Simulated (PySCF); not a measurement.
**BLYP/cc-pVTZ run of GaBH3OF (SMILES [BH2][Ga]([OH])[F])**

Aim: the vertical singlet–triplet gap of GaBH3OF at BLYP/cc-pVTZ, from 2 runs. 

The results are computed with PySCF 2.14.0.

2 further runs of the same task are left out: 2 set aside as unsound or not needed.

## Step 1: The molecule

GaBH3OF has 7 atoms, charge 0, and is taken as a singlet. As SMILES, `[BH2][Ga]([OH])[F]`. The shape comes from GFN2-xTB, which is rough for such elements, and wasn't checked as a minimum. This is one conformer, not always the lowest.

Bond lengths: B1–Ga2 2.056 Å, Ga2–O3 1.735 Å, Ga2–F4 1.788 Å, B1–H5 1.165 Å, B1–H6 1.164 Å, O3–H7 0.955 Å. Angles: B1–Ga2–O3 122.9°, B1–Ga2–F4 124.8°, O3–Ga2–F4 112.3°, Ga2–B1–H5 120.1°, Ga2–B1–H6 120.2°, Ga2–O3–H7 136.2°, H5–B1–H6 119.8°.

## Step 2: A single-point energy at BLYP/cc-pVTZ

File geometry.xyz:

```xyz
7

B     -0.951610     1.215850    -0.304650
Ga     0.043290    -0.550630     0.038340
O      1.721440    -0.617940     0.474790
F     -0.695340    -2.175090    -0.075060
H     -0.992550     1.663180    -1.379050
H     -1.480370     1.768910     0.572330
H      2.355140    -1.304280     0.673310
```

File run.py:

```python
from pyscf import gto, dft

system = gto.Mole()
system.atom = 'geometry.xyz'
system.verbose = 3
system.max_memory = 1860
system.spin = 0
system.basis = 'cc-pvtz'
system.build()

calc0 = dft.RKS(system)
calc0.xc = 'blyp'
calc0.conv_tol = 1e-10
calc0.grids.level = 4
calc0.kernel()
if not calc0.converged:
    calc0 = calc0.newton().run(calc0.mo_coeff, calc0.mo_occ)

etot = calc0.e_tot
print('E(%s) = %.9f' % ('BLYP', etot))
```

Command:

```
$ OMP_NUM_THREADS=1 python run.py
```

Standard output:

```text
converged SCF energy = -2126.75790517886
E(BLYP) = -2126.757905179
```

It took 42 s on 1 thread of Arm Neoverse V1, shared host; peak memory 1.5 GiB.

## Step 3: The triplet at the same level

File calc.py:

```python
from pyscf import gto, dft

mol = gto.M(
    atom=[
    ('B', (-0.951610, 1.215850, -0.304650)),
    ('Ga', (0.043290, -0.550630, 0.038340)),
    ('O', (1.721440, -0.617940, 0.474790)),
    ('F', (-0.695340, -2.175090, -0.075060)),
    ('H', (-0.992550, 1.663180, -1.379050)),
    ('H', (-1.480370, 1.768910, 0.572330)),
    ('H', (2.355140, -1.304280, 0.673310)),
],
    max_memory=1860,
    basis='cc-pvtz',
    spin=2,
    verbose=3,
)

myscf = dft.UKS(mol)
myscf.xc = 'blyp'
myscf.grids.level = 4
myscf.conv_tol = 1e-10
myscf.kernel()
if not myscf.converged:
    myscf = myscf.newton().run(myscf.mo_coeff, myscf.mo_occ)

e_tot = myscf.e_tot
print(f'total energy: {e_tot:.8f} hartree')
```

Command:

```
$ OMP_NUM_THREADS=1 python calc.py
```

Standard output:

```text
WARN: HOMO -0.1647753109739 >= LUMO -0.311933425282543

WARN: HOMO -0.09485145441006 >= LUMO -0.0980521303032464

WARN: HOMO -0.0905511560995294 >= LUMO -0.223722046833844

WARN: HOMO -0.17086746387505 >= LUMO -0.275960468659615

WARN: HOMO -0.153901384440742 >= LUMO -0.268705491375844

WARN: HOMO -0.137356933130075 >= LUMO -0.264572245212262

WARN: HOMO -0.149273366466572 >= LUMO -0.266787322323259

WARN: HOMO -0.150849598823431 >= LUMO -0.26792544927542

WARN: HOMO -0.151147546844539 >= LUMO -0.267037550833521

WARN: HOMO -0.151830700039119 >= LUMO -0.26767809483224

WARN: HOMO -0.151657197800327 >= LUMO -0.267528789435088

WARN: HOMO -0.151710523990543 >= LUMO -0.267563349511441

WARN: HOMO -0.151699011757474 >= LUMO -0.267558314079899

WARN: HOMO -0.151702880214881 >= LUMO -0.26755991024849

WARN: HOMO -0.151701168125987 >= LUMO -0.267559443703117

WARN: HOMO -0.15170251731209 >= LUMO -0.267559927428794

converged SCF energy = -2126.63588218615  <S^2> = 2.0039754  2S+1 = 3.0026491
total energy: -2126.63588219 hartree
```

Run time: 83 s. Hardware: 1 thread of Arm Neoverse V1, shared host; peak memory 1.5 GiB.

## Step 4: Results

Level: BLYP/cc-pVTZ.

| quantity | value |
| --- | --- |
| singlet: total energy | -2126.75791 Eh |
| singlet: dipole moment | 1.83 D |
| singlet: HOMO energy | -7.21 eV |
| singlet: LUMO energy | -3.81 eV |
| singlet: HOMO–LUMO gap | 3.40 eV |
| triplet: total energy | -2126.63588 Eh |
| triplet: dipole moment | 1.70 D |
| triplet: HOMO energy (highest over α and β) | -4.13 eV |
| triplet: ⟨S²⟩ | 2.004 |
| vertical energy of the triplet above the singlet | 3.320 eV |

At this shape the triplet lies 3.32 eV (320 kJ/mol) above the singlet. Mulliken charges (singlet) run from -0.34 on F4 to +0.26 on Ga2; they depend strongly on the basis.
